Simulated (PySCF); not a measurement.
# RuCl6 (-3): ligand-field states, spin distribution

Aim: compute the ligand-field states, spin distribution of RuCl6 (-3).

Computed with PySCF 2.14.0 and routines of our own; the level stands in each step. Atoms count from 0.

## Step 1: The system as given

7 atoms, charge -3, states of the metal's open shell are computed; geometry from: model start, shaken.

## Step 2: Optimising the geometry at PBE0-D3(BJ)/def2-SVP

The job: settings as JSON, then the geometry in Å.

```
{"job": {"xc": "PBE0", "basis": "def2-SVP", "d3": "d3bj", "grid": 1, "maxiter": 45, "solvent": "water", "kind": "geom"}, "charge": -3, "metal": "Ru", "open_shell": "d5"}
Ru     0.000020     0.004480    -0.004110
Cl    -0.013360    -0.006820     2.375130
Cl     0.000900     0.020100    -2.397380
Cl     2.380690     0.007350     0.005350
Cl    -2.388420    -0.013960    -0.000440
Cl     0.010430     2.369840    -0.006860
Cl    -0.028520    -2.409340    -0.027630
```

The run is started by

```
> OMP_NUM_THREADS=1 python lf_run.py task.json out
```

The driver reads the jobs from task.json and runs them one after another.

What it wrote:

```text
step   0  E = -2855.00556747  max force = 0.008869
step   1  E = -2855.00639478  max force = 0.001838
step   2  E = -2855.00650560  max force = 0.001196
step   3  E = -2855.00670398  max force = 0.001021
step   4  E = -2855.00699517  max force = 0.001027
step   5  E = -2855.00647507  max force = 0.006542
step   6  E = -2855.00707765  max force = 0.005402
step   7  E = -2855.00765290  max force = 0.001143
step   8  E = -2855.00757340  max force = 0.001610
step   9  E = -2855.00772077  max force = 0.000425
step  10  E = -2855.00772602  max force = 0.000153
optimisation converged
```

Run time: 6.8 min. Hardware: 1 thread of Intel Xeon Platinum 8488C, shared host; peak memory 1.1 GiB.

Relaxation path: (the energy doesn't fall at every step)

```
step  energy from step 0 (eV)  largest force component (eV/Å)
   0                   0.0000                          0.4561
   1                  -0.0225                          0.0945
   2                  -0.0255                          0.0615
   3                  -0.0309                          0.0525
   4                  -0.0388                          0.0528
   5                  -0.0247                          0.3364
   6                  -0.0411                          0.2778
   7                  -0.0567                          0.0588
   8                  -0.0546                          0.0828
   9                  -0.0586                          0.0219
  10                  -0.0587                          0.0079
```

Close pairs (by a distance rule), those that changed most:

```csv
bond,before (Å),after (Å),change (Å)
Ru0–Cl5,2.365,2.412,+0.046
Ru0–Cl3,2.381,2.413,+0.033
Ru0–Cl4,2.389,2.413,+0.025
Ru0–Cl1,2.379,2.399,+0.020
Ru0–Cl2,2.393,2.400,+0.006
Ru0–Cl6,2.414,2.412,-0.002
```

Where it ended (Å):

| atom | x (Å) | y (Å) | z (Å) |
| --- | --- | --- | --- |
| Ru0 | -0.0056 | -0.0042 | -0.0081 |
| Cl1 | -0.1799 | -0.4617 | 2.3407 |
| Cl2 | 0.1689 | 0.4544 | -2.3570 |
| Cl3 | 2.3971 | -0.1863 | 0.1263 |
| Cl4 | -2.4081 | 0.1785 | -0.1430 |
| Cl5 | 0.1876 | 2.3533 | 0.4631 |
| Cl6 | -0.1983 | -2.3623 | -0.4779 |

```
                         at the end point                value
  point group (found at 0.08 Å tolerance)                   Oh
rotational constants (GHz, main isotopes)  0.630, 0.621, 0.619
                                     ⟨S²⟩                0.763
```

## Step 3: Ligand-field states: state-averaged CASSCF in water

The job: settings as JSON, then the geometry in Å.

```
{"job": {"kind": "lf", "basis": {"metal": "x2c-TZVPall", "ligand": "x2c-SVPall"}, "nevpt": true, "solvent": "water"}, "charge": -3, "metal": "Ru", "open_shell": "d5"}
Ru     0.000000     0.000000     0.000000
Cl    -0.000000    -0.000000     2.408181
Cl     0.000000     0.000000    -2.408181
Cl     2.408181    -0.000000     0.000000
Cl    -2.408181     0.000000    -0.000000
Cl     0.000000     2.408181     0.000000
Cl    -0.000000    -2.408181    -0.000000
```

Level: state-averaged CASSCF of the metal d shell, SC-NEVPT2 on the averaged canonical orbitals, state-interaction spin-orbit coupling.

What it wrote:

```text
basis functions 171, electrons 149, active (5e, 5o)
stage 1: DIIS on the effective Fock matrix, level shift 0.30
cycle   1  E = -7288.4378861882  dE = -7.288e+03  max|g| = 2.366e+00
cycle   2  E = -7291.6252460831  dE = -3.187e+00  max|g| = 1.129e+00
cycle   3  E = -7292.8704745068  dE = -1.245e+00  max|g| = 5.994e-01
cycle   4  E = -7293.0346190996  dE = -1.641e-01  max|g| = 6.333e-02
cycle   5  E = -7293.0386251236  dE = -4.006e-03  max|g| = 2.458e-02
cycle   6  E = -7293.0398308211  dE = -1.206e-03  max|g| = 1.086e-02
cycle   7  E = -7293.0399266959  dE = -9.587e-05  max|g| = 7.883e-03
cycle   8  E = -7293.0399790617  dE = -5.237e-05  max|g| = 2.849e-03
cycle   9  E = -7293.0399855680  dE = -6.506e-06  max|g| = 1.373e-03
cycle  10  E = -7293.0399877267  dE = -2.159e-06  max|g| = 7.571e-04
cycle  11  E = -7293.0399889807  dE = -1.254e-06  max|g| = 3.892e-04
...
cycle  30  E = -7293.0399894471  dE =  1.349e-08  max|g| = 1.062e-04
cycle  31  E = -7293.0399894239  dE =  2.326e-08  max|g| = 1.564e-04
cycle  32  E = -7293.0399893594  dE =  6.448e-08  max|g| = 2.413e-04
cycle  33  E = -7293.0399892148  dE =  1.446e-07  max|g| = 2.875e-04
cycle  34  E = -7293.0399888970  dE =  3.178e-07  max|g| = 5.407e-04
cycle  35  E = -7293.0399882043  dE =  6.927e-07  max|g| = 7.983e-04
cycle  36  E = -7293.0399866880  dE =  1.516e-06  max|g| = 1.184e-03
stage 2: quasi-Newton rotations from the point of smallest gradient
cycle  38  E = -7293.0399894816  dE = -5.464e-09  max|g| = 6.184e-05
cycle  39  E = -7293.0399894875  dE = -5.881e-09  max|g| = 1.231e-05
cycle  40  E = -7293.0399894876  dE = -9.277e-11  max|g| = 3.825e-06
converged average energy = -7293.0399894876

 mult deg   label        CASSCF/cm-1   NEVPT2/cm-1
   2   3   2T2g                0.0           0.0
   4   3   4T1g             4715.4       10910.8
   6   1   6A1g              439.0       13908.0
   4   3   4T2g             9802.4       15088.9
   2   3   2T1g            14161.3       19581.1
   2   1   2A2g            15138.9       20767.1
   2   3   2T2g            16938.8       22258.9
   2   2   2Eg             18769.8       23888.1
   2   3   2T1g            23013.6       27254.8
   2   3   2T2g            24373.4       27569.2
   4   1   4A1g            20020.9       30779.1
   4   2   4Eg             20915.9       31494.4
   2   1   2A1g            26774.5       32068.3
   4   3   4T2g            24396.1       34600.6
   4   2   4Eg             25765.0       35317.3
   2   2   2Eg             29434.5       36761.5
   2   1   2A1g            30293.3       38126.8
   4   1   4A2g            32791.7       40040.0
   2   3   2T2g            32013.0       41433.2
   2   2   2Eg             35337.7       43042.0
   4   3   4T1g            34056.0       43294.4
   2   3   2T1g            36655.6       45274.0
   2   3   2T2g            37192.8       45313.0
   2   3   2T1g            38412.2       46184.2
   2   1   2A2g            38297.8       46257.0
   2   1   2A1g            41266.0       47587.6
   2   2   2Eg             43010.2       49515.6
   2   3   2T1g            45358.2       53129.5
   2   2   2Eg             50982.0       54498.0
   2   3   2T2g            47024.4       54892.1
   4   3   4T1g            44676.4       57039.9
   4   3   4T2g            49864.3       61461.0
   2   3   2T1g            52573.9       64021.0
   2   3   2T1g            59158.9       64414.5
   2   3   2T2g            57942.2       66014.7
   2   1   2A2g            54471.1       66241.9
   2   2   2Eg             60040.3       69744.2
   2   3   2T2g            64396.4       70356.9
   2   3   2T2g            62488.5       72101.6
   2   3   2T1g            71875.8       76066.6
   2   1   2A1g            69043.0       77109.8
   2   2   2Eg             84020.4       87755.2
   2   3   2T2g            84855.2       92485.5

spin-orbit levels / cm-1
      0.00  x2  2T2g 0.98
   1868.70  x4  2T2g 0.98
  11608.83  x4  4T1g 0.86 6A1g 0.11
  11811.80  x2  4T1g 0.85 6A1g 0.12
  12404.52  x4  4T1g 0.98
  12631.63  x2  4T1g 0.99
  15771.42  x4  6A1g 0.84 4T1g 0.09 4T2g 0.07
  15829.39  x2  6A1g 0.87 4T1g 0.12
  16381.84  x2  4T2g 0.99
  16464.02  x4  4T2g 0.95
  16604.80  x4  4T2g 0.93
  16634.35  x2  4T2g 0.96
  20574.43  x4  2T1g 0.96
  21455.47  x2  2T1g 0.98
  22188.44  x2  2A2g 0.94 2T2g 0.04
  23491.64  x2  2T2g 0.94 2A2g 0.03
  23840.54  x4  2T2g 0.96
  25375.52  x4  2Eg 0.97
  28081.72  x4  2T1g 0.53 2T2g 0.44
  28721.49  x2  2T1g 0.96
```

Wall time 40 s (1 thread of Intel Xeon Platinum 8488C, shared host); peak memory 0.77 GiB.

Warnings kept with the result: strongly covalent, metal-shell active space is small for this complex.

In short:

```csv
quantity,value
spin-orbit constant ζ,968 cm⁻¹
```

Powder susceptibility:

```
T (K)  χT (cm³ K/mol)  μ(eff)
    2           0.451    1.90
    5           0.453    1.90
   10           0.456    1.91
   20           0.463    1.92
   30           0.469    1.94
   50           0.483    1.97
   75           0.499    2.00
  100           0.516    2.03
  150           0.550    2.10
  200           0.584    2.16
  250           0.617    2.22
  300           0.651    2.28
```

Orbitals, density, ELF and potential are computed afterwards from the orbital file.

The spin density lies nearest to Ru0 90 %.

## Step 4: Spin distribution: unrestricted DFT, spin states

The job: settings as JSON, then the geometry in Å.

```
{"job": {"kind": "spin", "xc": "BP86"}, "charge": -3, "metal": "Ru", "open_shell": "d5"}
Ru     0.000000     0.000000     0.000000
Cl    -0.000000    -0.000000     2.408181
Cl     0.000000     0.000000    -2.408181
Cl     2.408181    -0.000000     0.000000
Cl    -2.408181     0.000000    -0.000000
Cl     0.000000     2.408181     0.000000
Cl    -0.000000    -2.408181    -0.000000
```

Method: unrestricted DFT energies of the spin multiplicities at one geometry, beside CASSCF and NEVPT2 of the metal shell.

What it wrote:

```text
multiplicity 6
final grid: 84704 points
cycle   1  E = -7300.5143229153  dE =  2.139e-01  |g| = 8.517e-01  |ddm| = 9.463e-01
cycle   2  E = -7293.5218059180  dE =  6.993e+00  |g| = 3.042e+00  |ddm| = 1.281e+01
cycle   3  E = -7300.7538984231  dE = -7.232e+00  |g| = 3.514e-01  |ddm| = 1.282e+01
cycle   4  E = -7300.8040534875  dE = -5.016e-02  |g| = 1.437e-01  |ddm| = 3.660e-01
cycle   5  E = -7300.8129054475  dE = -8.852e-03  |g| = 2.742e-02  |ddm| = 1.808e-01
cycle   6  E = -7300.8131326548  dE = -2.272e-04  |g| = 1.967e-02  |ddm| = 6.497e-02
cycle   7  E = -7300.8133365222  dE = -2.039e-04  |g| = 7.429e-03  |ddm| = 3.134e-02
cycle   8  E = -7300.8133603536  dE = -2.383e-05  |g| = 1.662e-03  |ddm| = 5.717e-03
cycle   9  E = -7300.8133614972  dE = -1.144e-06  |g| = 3.112e-04  |ddm| = 1.391e-03
cycle  10  E = -7300.8133615311  dE = -3.393e-08  |g| = 1.490e-04  |ddm| = 4.396e-04
converged SCF energy = -7300.8133615311
multiplicity 2
final grid: 84704 points
cycle   1  E = -7300.8198202106  dE = -2.136e-02  |g| = 4.179e-01  |ddm| = 1.151e+00
cycle   2  E = -7300.1442994577  dE =  6.755e-01  |g| = 1.334e+00  |ddm| = 1.560e+00
cycle   3  E = -7300.8843615146  dE = -7.401e-01  |g| = 1.589e-01  |ddm| = 9.234e-01
cycle   4  E = -7300.8907083545  dE = -6.347e-03  |g| = 1.102e-01  |ddm| = 9.536e-01
cycle   5  E = -7300.8944100988  dE = -3.702e-03  |g| = 5.753e-02  |ddm| = 9.068e-01
cycle   6  E = -7300.8954770392  dE = -1.067e-03  |g| = 3.638e-02  |ddm| = 1.618e-01
cycle   7  E = -7300.8950034922  dE =  4.735e-04  |g| = 4.486e-02  |ddm| = 1.600e-01
cycle   8  E = -7300.8951950702  dE = -1.916e-04  |g| = 3.917e-02  |ddm| = 9.211e-02
cycle   9  E = -7300.8955918599  dE = -3.968e-04  |g| = 2.255e-02  |ddm| = 1.403e-01
cycle  10  E = -7300.8957991056  dE = -2.072e-04  |g| = 3.918e-03  |ddm| = 5.031e-02
cycle  11  E = -7300.8958064292  dE = -7.324e-06  |g| = 4.191e-03  |ddm| = 2.543e-02
cycle  12  E = -7300.8958076418  dE = -1.213e-06  |g| = 3.898e-03  |ddm| = 1.229e-02
cycle  13  E = -7300.8958094112  dE = -1.769e-06  |g| = 4.344e-03  |ddm| = 1.222e-02
cycle  14  E = -7300.8958072451  dE =  2.166e-06  |g| = 3.873e-03  |ddm| = 1.044e-02
cycle  15  E = -7300.8958101640  dE = -2.919e-06  |g| = 4.534e-03  |ddm| = 1.500e-02
cycle  16  E = -7300.8958059809  dE =  4.183e-06  |g| = 3.292e-03  |ddm| = 4.921e-02
cycle  17  E = -7300.8958021234  dE =  3.857e-06  |g| = 2.119e-03  |ddm| = 2.765e-02
cycle  18  E = -7300.8958005329  dE =  1.591e-06  |g| = 1.824e-03  |ddm| = 2.140e-02
cycle  19  E = -7300.8958016371  dE = -1.104e-06  |g| = 1.900e-03  |ddm| = 7.728e-03
cycle  20  E = -7300.8957998959  dE =  1.741e-06  |g| = 7.798e-04  |ddm| = 2.226e-02
cycle  21  E = -7300.8957991268  dE =  7.690e-07  |g| = 3.190e-04  |ddm| = 8.225e-03
converged SCF energy = -7300.8957991268
```

It took 39 s on 1 thread of Intel Xeon Platinum 8488C, shared host; peak memory 0.87 GiB.

## Step 5: Spin distribution: unrestricted DFT, spin states

The job, as its differences from that of step 4:

```diff
@@ -1,2 +1,2 @@
-{"job": {"kind": "spin", "xc": "BP86"}, "charge": -3, "metal": "Ru", "open_shell": "d5"}
+{"job": {"kind": "spin", "xc": "TPSSh"}, "charge": -3, "metal": "Ru", "open_shell": "d5"}
 Ru     0.000000     0.000000     0.000000
```

Level: unrestricted DFT energies of the spin multiplicities at one geometry, beside CASSCF and NEVPT2 of the metal shell.

What it wrote:

```text
multiplicity 6
final grid: 84704 points
cycle   1  E = -7299.5693977428  dE =  1.773e-02  |g| = 3.999e-01  |ddm| = 6.182e-01
cycle   2  E = -7299.2712166436  dE =  2.982e-01  |g| = 9.400e-01  |ddm| = 1.229e+00
cycle   3  E = -7299.6373571951  dE = -3.661e-01  |g| = 7.158e-02  |ddm| = 8.420e-01
cycle   4  E = -7299.6398465980  dE = -2.489e-03  |g| = 8.535e-03  |ddm| = 8.003e-02
cycle   5  E = -7299.6398833733  dE = -3.678e-05  |g| = 9.876e-04  |ddm| = 8.568e-03
cycle   6  E = -7299.6398836505  dE = -2.772e-07  |g| = 4.495e-04  |ddm| = 1.058e-03
converged SCF energy = -7299.6398836505
multiplicity 2
final grid: 84704 points
cycle   1  E = -7299.7058292180  dE = -5.566e-02  |g| = 1.504e-01  |ddm| = 5.203e-01
cycle   2  E = -7299.6389285973  dE =  6.690e-02  |g| = 4.284e-01  |ddm| = 4.244e-01
cycle   3  E = -7299.7148408234  dE = -7.591e-02  |g| = 3.056e-02  |ddm| = 2.953e-01
cycle   4  E = -7299.7150745988  dE = -2.338e-04  |g| = 6.239e-03  |ddm| = 3.365e-02
cycle   5  E = -7299.7150936960  dE = -1.910e-05  |g| = 2.218e-03  |ddm| = 7.849e-03
cycle   6  E = -7299.7150978488  dE = -4.153e-06  |g| = 6.760e-04  |ddm| = 4.011e-03
cycle   7  E = -7299.7151003723  dE = -2.523e-06  |g| = 5.701e-04  |ddm| = 3.689e-03
cycle   8  E = -7299.7151015295  dE = -1.157e-06  |g| = 5.775e-04  |ddm| = 1.668e-03
cycle   9  E = -7299.7150880681  dE =  1.346e-05  |g| = 4.538e-04  |ddm| = 2.358e-02
cycle  10  E = -7299.7150810290  dE =  7.039e-06  |g| = 2.532e-04  |ddm| = 2.295e-02
cycle  11  E = -7299.7150798220  dE =  1.207e-06  |g| = 1.110e-04  |ddm| = 1.053e-02
cycle  12  E = -7299.7150796852  dE =  1.369e-07  |g| = 6.015e-05  |ddm| = 5.496e-03
converged SCF energy = -7299.7150796852
```

Run time: 54 s. Hardware: 1 thread of Intel Xeon Platinum 8488C, shared host; peak memory 0.92 GiB.

## Step 6: Spin distribution: unrestricted DFT, spin states

The job, as its differences from that of step 5:

```diff
@@ -1,2 +1,2 @@
-{"job": {"kind": "spin", "xc": "TPSSh"}, "charge": -3, "metal": "Ru", "open_shell": "d5"}
+{"job": {"kind": "spin", "xc": "B3LYP"}, "charge": -3, "metal": "Ru", "open_shell": "d5"}
 Ru     0.000000     0.000000     0.000000
```

With the program's defaults for keys left out, this is: unrestricted DFT energies of the spin multiplicities at one geometry, beside CASSCF and NEVPT2 of the metal shell.

What it wrote:

```text
multiplicity 6
final grid: 84704 points
cycle   1  E = -7299.5589985810  dE = -1.949e-02  |g| = 3.013e-01  |ddm| = 6.047e-01
cycle   2  E = -7299.4214756167  dE =  1.375e-01  |g| = 6.579e-01  |ddm| = 8.770e-01
cycle   3  E = -7299.5981932229  dE = -1.767e-01  |g| = 3.917e-02  |ddm| = 5.699e-01
cycle   4  E = -7299.5988846795  dE = -6.915e-04  |g| = 5.741e-03  |ddm| = 4.979e-02
cycle   5  E = -7299.5988980019  dE = -1.332e-05  |g| = 2.119e-03  |ddm| = 8.204e-03
cycle   6  E = -7299.5989001615  dE = -2.160e-06  |g| = 2.486e-04  |ddm| = 2.541e-03
cycle   7  E = -7299.5989002034  dE = -4.195e-08  |g| = 3.617e-05  |ddm| = 3.815e-04
converged SCF energy = -7299.5989002034
multiplicity 2
final grid: 84704 points
cycle   1  E = -7299.6692532755  dE = -6.659e-02  |g| = 1.218e-01  |ddm| = 5.519e-01
cycle   2  E = -7299.6567731105  dE =  1.248e-02  |g| = 2.044e-01  |ddm| = 2.615e-01
cycle   3  E = -7299.6722255603  dE = -1.545e-02  |g| = 8.050e-02  |ddm| = 1.914e-01
cycle   4  E = -7299.6741455503  dE = -1.920e-03  |g| = 6.450e-03  |ddm| = 5.533e-02
cycle   5  E = -7299.6741635296  dE = -1.798e-05  |g| = 2.793e-03  |ddm| = 9.536e-03
cycle   6  E = -7299.6741676601  dE = -4.130e-06  |g| = 3.965e-04  |ddm| = 3.070e-03
cycle   7  E = -7299.6741683095  dE = -6.495e-07  |g| = 3.186e-04  |ddm| = 1.559e-03
converged SCF energy = -7299.6741683095
```

Wall time 35 s (1 thread of Intel Xeon Platinum 8488C, shared host); peak memory 0.92 GiB.

## Step 7: Spin distribution: unrestricted DFT, spin states

The job, as its differences from that of step 6:

```diff
@@ -1,2 +1,2 @@
-{"job": {"kind": "spin", "xc": "B3LYP"}, "charge": -3, "metal": "Ru", "open_shell": "d5"}
+{"job": {"kind": "spin", "xc": "PBE0"}, "charge": -3, "metal": "Ru", "open_shell": "d5"}
 Ru     0.000000     0.000000     0.000000
```

With the program's defaults for keys left out, this is: unrestricted DFT energies of the spin multiplicities at one geometry, beside CASSCF and NEVPT2 of the metal shell.

What it wrote:

```text
multiplicity 6
final grid: 84704 points
cycle   1  E = -7298.0937326316  dE = -2.030e-02  |g| = 2.336e-01  |ddm| = 5.107e-01
cycle   2  E = -7298.0245125363  dE =  6.922e-02  |g| = 4.761e-01  |ddm| = 6.606e-01
cycle   3  E = -7298.1176888702  dE = -9.318e-02  |g| = 2.726e-02  |ddm| = 4.120e-01
cycle   4  E = -7298.1179740703  dE = -2.852e-04  |g| = 5.001e-03  |ddm| = 3.110e-02
cycle   5  E = -7298.1179865682  dE = -1.250e-05  |g| = 1.019e-03  |ddm| = 6.873e-03
cycle   6  E = -7298.1179870935  dE = -5.253e-07  |g| = 1.426e-04  |ddm| = 1.465e-03
converged SCF energy = -7298.1179870935
multiplicity 2
final grid: 84704 points
cycle   1  E = -7298.1797644841  dE = -5.465e-02  |g| = 1.129e-01  |ddm| = 4.626e-01
cycle   2  E = -7298.1748781388  dE =  4.886e-03  |g| = 1.341e-01  |ddm| = 1.894e-01
cycle   3  E = -7298.1795307811  dE = -4.653e-03  |g| = 1.030e-01  |ddm| = 1.633e-01
cycle   4  E = -7298.1828534365  dE = -3.323e-03  |g| = 5.823e-03  |ddm| = 5.881e-02
cycle   5  E = -7298.1828713969  dE = -1.796e-05  |g| = 1.945e-03  |ddm| = 6.944e-03
cycle   6  E = -7298.1828741249  dE = -2.728e-06  |g| = 3.838e-04  |ddm| = 2.704e-03
cycle   7  E = -7298.1828747869  dE = -6.621e-07  |g| = 2.950e-04  |ddm| = 1.588e-03
converged SCF energy = -7298.1828747869
```

It took 35 s on 1 thread of Intel Xeon Platinum 8488C, shared host; peak memory 0.92 GiB.

(Part 1 of 2 ends here.)
